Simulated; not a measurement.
# K3Sb: the cell at several levels of theory

Cell and atoms of K3Sb built on the database structure prototype are relaxed in turn with PBE, r2SCAN and PBEsol.

Code: an electronic-structure code. PAW datasets, plane waves, zero pressure. No spin polarisation and no zero-point or thermal motion.

### 1 The structure to begin with

The symmetry is P6_3/mmc (No. 194, hexagonal); conventional cell a = 6.074 Å, c = 10.778 Å, 43.04 Å³ an atom. Near K stand 4 Sb at 3.58–3.95 Å and 7 K at 3.62–3.95 Å; near K stand 3 Sb at 3.51 Å and 6 K at 3.95 Å; near Sb stand 11 K at 3.51–3.95 Å.

Coordinates:

```
K Sb
1.0
     6.07353    0.00000    0.00000
    -3.03677    5.25983    0.00000
     0.00000    0.00000   10.77764
K Sb
6 2
Direct
  0.33333 0.66667 0.91784
  0.66667 0.33333 0.41784
  0.00000 0.00000 0.25000
  0.00000 0.00000 0.75000
  0.33333 0.66667 0.58216
  0.66667 0.33333 0.08216
  0.66667 0.33333 0.75000
  0.33333 0.66667 0.25000
```

### 2 Relaxation with PBE

input.yaml reads:

```yaml
crystal:
  lattice:
    - [6.0735303723, 0.0, 0.0]
    - [-3.0367651861, 5.259831593, 0.0]
    - [0.0, 0.0, 10.77763774]
  atoms:
    - { symbol: K, position: [0.33333333, 0.66666667, 0.91784076] }
    - { symbol: K, position: [0.66666667, 0.33333333, 0.41784076] }
    - { symbol: K, position: [0.0, 0.0, 0.25] }
    - { symbol: K, position: [0.0, 0.0, 0.75] }
    - { symbol: K, position: [0.33333333, 0.66666667, 0.58215924] }
    - { symbol: K, position: [0.66666667, 0.33333333, 0.08215924] }
    - { symbol: Sb, position: [0.66666667, 0.33333333, 0.75] }
    - { symbol: Sb, position: [0.33333333, 0.66666667, 0.25] }
kpoints:
  mp_grid: { grid: [6, 6, 2] }
hamiltonian:
  xc: pbe
scf:
  occupations: { method: fermi_dirac, width: 0.02 }
relax:
  f_tol: 0.005
  cell: {}
```

Command:

```bash
dft run input.yaml --threads 2 --pin off --max-ram 18432MiB --backend cpu --events-out ev --progress --plain --runs-dir out
```

Further steps of the session: Relaxing with r2SCAN; Relaxing with PBEsol.

**Question.** What will these runs give? Wanted: for each run, a; c; volume; space group; SCF geometries.

**Answer**, as computed:

```
 level  a (Å)   c (Å)  volume (Å³/atom)  space group  SCF geometries
   PBE  6.122  10.874            44.122     P6_3/mmc               5
r2SCAN  6.072  10.765            42.964     P6_3/mmc               5
PBEsol  6.010  10.664            41.702     P6_3/mmc               4
```

**Reading.** From the start to the first minimum the volume moved by +2.5 %. The volume runs from PBEsol (least) to PBE (most), a spread of 5.8 %, or 1.9 % in length if all axes shared it alike.

Wall-clock times with 8 atoms in the input: PBEsol relaxation, 18 s; PBE relaxation, 19 s; r2SCAN relaxation, 43 s. They ran on 2 threads of AMD EPYC 7R13 (Zen 3). The times give a sense of scale, and aren't a controlled comparison. The hosts were shared, and the program was a development build.
